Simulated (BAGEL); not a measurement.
**C2H7NSi (SMILES C=NC[SiH3]) at B3LYP/cc-pVDZ (density fitting with cc-pvqz-jkfit)**

Aim: the energy change on altering one bond length of C2H7NSi at B3LYP/cc-pVDZ (density fitting with cc-pvqz-jkfit), from 2 runs. 

The calculation is run with BAGEL 1.2.2.

2 further runs of the same task are left out: 2 set aside as unsound or not needed.

### 1 The system as given

C2H7NSi has 11 atoms, charge 0, and is taken as a singlet. SMILES: `C=NC[SiH3]`. The shape is that of a PBE0-D4/def2-TZVP optimisation. This is one conformer, not always the lowest.

Bond lengths: C1–N2 1.259 Å, N2–C3 1.436 Å, C3–Si4 1.892 Å, C1–H5 1.089 Å, C1–H6 1.099 Å, C3–H7 1.095 Å, C3–H8 1.102 Å, Si4–H9 1.487 Å, Si4–H10 1.484 Å, Si4–H11 1.488 Å. Some angles: C1–N2–C3 118.6°, N2–C3–Si4 109.5°, N2–C1–H5 119.2°, N2–C1–H6 123.3°, N2–C3–H7 109.0°, N2–C3–H8 113.6°, Si4–C3–H7 106.9°, Si4–C3–H8 109.5°, C3–Si4–H9 109.5°, C3–Si4–H10 110.5°.

### 2 A single-point energy at B3LYP/cc-pVDZ (density fitting with cc-pvqz-jkfit)

job.json reads:

```json
{ "bagel": [

{
  "title": "molecule",
  "basis": "cc-pvdz.json",
  "df_basis": "cc-pvqz-jkfit",
  "angstrom": "true",
  "geometry": [
    { "atom": "C", "xyz": [      -0.639400,       1.869300,       0.363900 ] },
    { "atom": "N", "xyz": [      -0.998600,       0.713100,       0.018000 ] },
    { "atom": "C", "xyz": [      -0.299000,      -0.417000,       0.562600 ] },
    { "atom": "Si", "xyz": [       0.706300,      -1.257400,      -0.802700 ] },
    { "atom": "H", "xyz": [      -1.145900,       2.733500,      -0.063200 ] },
    { "atom": "H", "xyz": [       0.166900,       2.059000,       1.086600 ] },
    { "atom": "H", "xyz": [      -1.029900,      -1.151400,       0.917900 ] },
    { "atom": "H", "xyz": [       0.365200,      -0.161700,       1.404500 ] },
    { "atom": "H", "xyz": [       1.729600,      -0.311300,      -1.319900 ] },
    { "atom": "H", "xyz": [      -0.179800,      -1.683000,      -1.914500 ] },
    { "atom": "H", "xyz": [       1.389900,      -2.450100,      -0.232400 ] }
  ]
},

{
  "title": "ks",
  "xc_func": "b3lyp"
},

{
  "title": "print",
  "file": "orbitals.molden",
  "orbitals": "true"
}

]}
```

The basis set cc-pVDZ is read from a file made from the Basis Set Exchange's data (not shown).

Command:

```sh
BAGEL_NUM_THREADS=1 BAGEL job.json > job.out
```

Output:

```text
* using 1 threads per process

  ===============================================================
  ===============================================================

  *** Geometry ***

  { "atom" : "C", "xyz" : [     -1.208291,      3.532465,      0.687671 ] },
  { "atom" : "N", "xyz" : [     -1.887081,      1.347564,      0.034015 ] },
  { "atom" : "C", "xyz" : [     -0.565028,     -0.788016,      1.063160 ] },
  { "atom" : "Si", "xyz" : [      1.334714,     -2.376142,     -1.516883 ] },
  { "atom" : "H", "xyz" : [     -2.165437,      5.165566,     -0.119431 ] },
  { "atom" : "H", "xyz" : [      0.315395,      3.890946,      2.053376 ] },
  { "atom" : "H", "xyz" : [     -1.946229,     -2.175831,      1.734580 ] },
  { "atom" : "H", "xyz" : [      0.690128,     -0.305569,      2.654120 ] },
  { "atom" : "H", "xyz" : [      3.268470,     -0.588272,     -2.494250 ] },
  { "atom" : "H", "xyz" : [     -0.339773,     -3.180409,     -3.617881 ] },
  { "atom" : "H", "xyz" : [      2.626530,     -4.630018,     -0.439172 ] },

  Number of auxiliary basis functions:      823

  Since a DF basis is specified, we compute 2- and 3-index integrals:
    o Being stored without compression. Storage requirement is 0.059 GB

  Number of basis functions:       95
  Number of electrons      :       40

    * METHOD: MOLECULE                             1.15

  *** Kohn-Sham DFT ***

    * Removing 20053 points whose weight is below 1.00e-10
    * Grid points: 143913

  === Nuclear Repulsion ===
   156.4613242673

       - DIIS with orbital gradients will be used.

  === KS iteration (b3lyp / cc-pvdz.json) ===
      0       -392.77438393          0.09397565           0.78
      1       -390.37228984          0.13179893           0.76
      2       -380.98748692          0.14548388           0.73
      3       -420.10230375          0.06760308           0.75
      4       -420.77263461          0.06324643           0.73
      5       -424.49462742          0.01555958           0.74
      6       -424.59567555          0.00902939           0.75
      7       -424.64536988          0.00342248           0.73
      8       -424.65144721          0.00116266           0.73
      9       -424.65231483          0.00019650           0.75
     10       -424.65234234          0.00003615           0.73
     11       -424.65234286          0.00002135           0.73
     12       -424.65234310          0.00000760           0.73
     13       -424.65234313          0.00000345           0.73
     14       -424.65234314          0.00000081           0.73
     15       -424.65234314          0.00000039           0.74
     16       -424.65234314          0.00000006           0.73
     17       -424.65234314          0.00000001           0.73
     18       -424.65234314          0.00000000           0.73
    * SCF iteration converged.

    * Permanent dipole moment:
           (   -0.242912,    -0.153060,    -0.423314) a.u.

    * METHOD: KS                                  15.51

    * METHOD: PRINT                                0.02

  ===============================================================
```

Run time: 17 s. Hardware: 1 thread of Intel Xeon Platinum 8259CL at 2.50GHz (Skylake/Cascade Lake), shared host; peak memory 0.63 GiB.

### 3 The distorted shape

input.json reads:

```json
{ "bagel" : [

{
  "title" : "molecule",
  "basis" : "cc-pvdz.json",
  "df_basis" : "cc-pvqz-jkfit",
  "angstrom" : "true",
  "geometry" : [
    { "atom" : "C", "xyz" : [   -0.506460,    1.933152,    0.530701 ] },
    { "atom" : "N", "xyz" : [   -0.865660,    0.776952,    0.184801 ] },
    { "atom" : "C", "xyz" : [   -0.166060,   -0.353148,    0.729401 ] },
    { "atom" : "Si", "xyz" : [    0.839240,   -1.193548,   -0.635899 ] },
    { "atom" : "H", "xyz" : [   -1.012960,    2.797352,    0.103601 ] },
    { "atom" : "H", "xyz" : [    0.299840,    2.122852,    1.253401 ] },
    { "atom" : "H", "xyz" : [   -0.896960,   -1.087548,    1.084701 ] },
    { "atom" : "H", "xyz" : [    0.498140,   -0.097848,    1.571301 ] },
    { "atom" : "H", "xyz" : [    1.862540,   -0.247448,   -1.153099 ] },
    { "atom" : "H", "xyz" : [   -0.179800,   -1.683000,   -1.914500 ] },
    { "atom" : "H", "xyz" : [    1.522840,   -2.386248,   -0.065599 ] }
  ]
},
{ "title" : "ks", "xc_func" : "b3lyp" },
{ "title" : "print", "file" : "orbitals.molden", "orbitals" : "true" }

]}
```

The basis set cc-pVDZ is read from a file made from the Basis Set Exchange's data (not shown).

Command:

```sh
BAGEL_NUM_THREADS=1 BAGEL input.json > input.out
```

Output:

```text
* using 1 threads per process

  ===============================================================
  ===============================================================

  *** Geometry ***

  { "atom" : "C", "xyz" : [     -0.957071,      3.653128,      1.002880 ] },
  { "atom" : "N", "xyz" : [     -1.635860,      1.468226,      0.349223 ] },
  { "atom" : "C", "xyz" : [     -0.313808,     -0.667353,      1.378368 ] },
  { "atom" : "Si", "xyz" : [      1.585934,     -2.255479,     -1.201675 ] },
  { "atom" : "H", "xyz" : [     -1.914217,      5.286229,      0.195778 ] },
  { "atom" : "H", "xyz" : [      0.566615,      4.011609,      2.368585 ] },
  { "atom" : "H", "xyz" : [     -1.695009,     -2.055168,      2.049788 ] },
  { "atom" : "H", "xyz" : [      0.941348,     -0.184906,      2.969329 ] },
  { "atom" : "H", "xyz" : [      3.519690,     -0.467609,     -2.179041 ] },
  { "atom" : "H", "xyz" : [     -0.339773,     -3.180409,     -3.617881 ] },
  { "atom" : "H", "xyz" : [      2.877751,     -4.509355,     -0.123964 ] },

  Number of auxiliary basis functions:      823

  Since a DF basis is specified, we compute 2- and 3-index integrals:
    o Being stored without compression. Storage requirement is 0.059 GB

  Number of basis functions:       95
  Number of electrons      :       40

    * METHOD: MOLECULE                             1.07

  *** Kohn-Sham DFT ***

    * Removing 19853 points whose weight is below 1.00e-10
    * Grid points: 144113

  === Nuclear Repulsion ===
   155.6259711897

       - DIIS with orbital gradients will be used.

  === KS iteration (b3lyp / cc-pvdz.json) ===
      0       -392.85919528          0.09332497           0.85
      1       -390.40835562          0.13183496           0.76
      2       -381.36591534          0.14416886           0.73
      3       -419.94846527          0.06909281           0.73
      4       -420.99966022          0.06027146           0.73
      5       -424.47394033          0.01597845           0.75
      6       -424.59902507          0.00788627           0.74
      7       -424.63615149          0.00297826           0.73
      8       -424.64097633          0.00085015           0.75
      9       -424.64144689          0.00016060           0.73
     10       -424.64146399          0.00003195           0.73
     11       -424.64146460          0.00000523           0.73
     12       -424.64146462          0.00000280           0.73
     13       -424.64146462          0.00000126           0.75
     14       -424.64146462          0.00000051           0.73
     15       -424.64146462          0.00000010           0.73
     16       -424.64146462          0.00000002           0.73
     17       -424.64146462          0.00000001           0.73
    * SCF iteration converged.

    * Permanent dipole moment:
           (   -0.306220,    -0.205539,    -0.526404) a.u.

    * METHOD: KS                                  14.90

    * METHOD: PRINT                                0.02

  ===============================================================
```

Wall time 17 s (1 thread of Intel Xeon Platinum 8259CL at 2.50GHz (Skylake/Cascade Lake), shared host); peak memory 0.63 GiB.

### 4 Summary of results

At B3LYP/cc-pVDZ (density fitting with cc-pvqz-jkfit):

| quantity | value |
| --- | --- |
| first shape: total energy | -424.65234 Eh |
| first shape: dipole moment | 1.30 D |
| first shape: HOMO energy | -7.02 eV |
| first shape: LUMO energy | -0.39 eV |
| first shape: HOMO–LUMO gap | 6.63 eV |
| distorted shape: total energy | -424.64146 Eh |
| distorted shape: dipole moment | 1.63 D |
| distorted shape: HOMO energy | -7.06 eV |
| distorted shape: LUMO energy | -0.43 eV |
| distorted shape: HOMO–LUMO gap | 6.63 eV |
| energy change with the Si4–H10 bond stretched from 1.484 to 1.707 Å | 0.296 eV |

With the Si4–H10 bond stretched from 1.484 to 1.707 Å the energy rises by 0.30 eV (6.8 kcal/mol). The first shape isn't relaxed at this level, so the change isn't measured from a minimum.
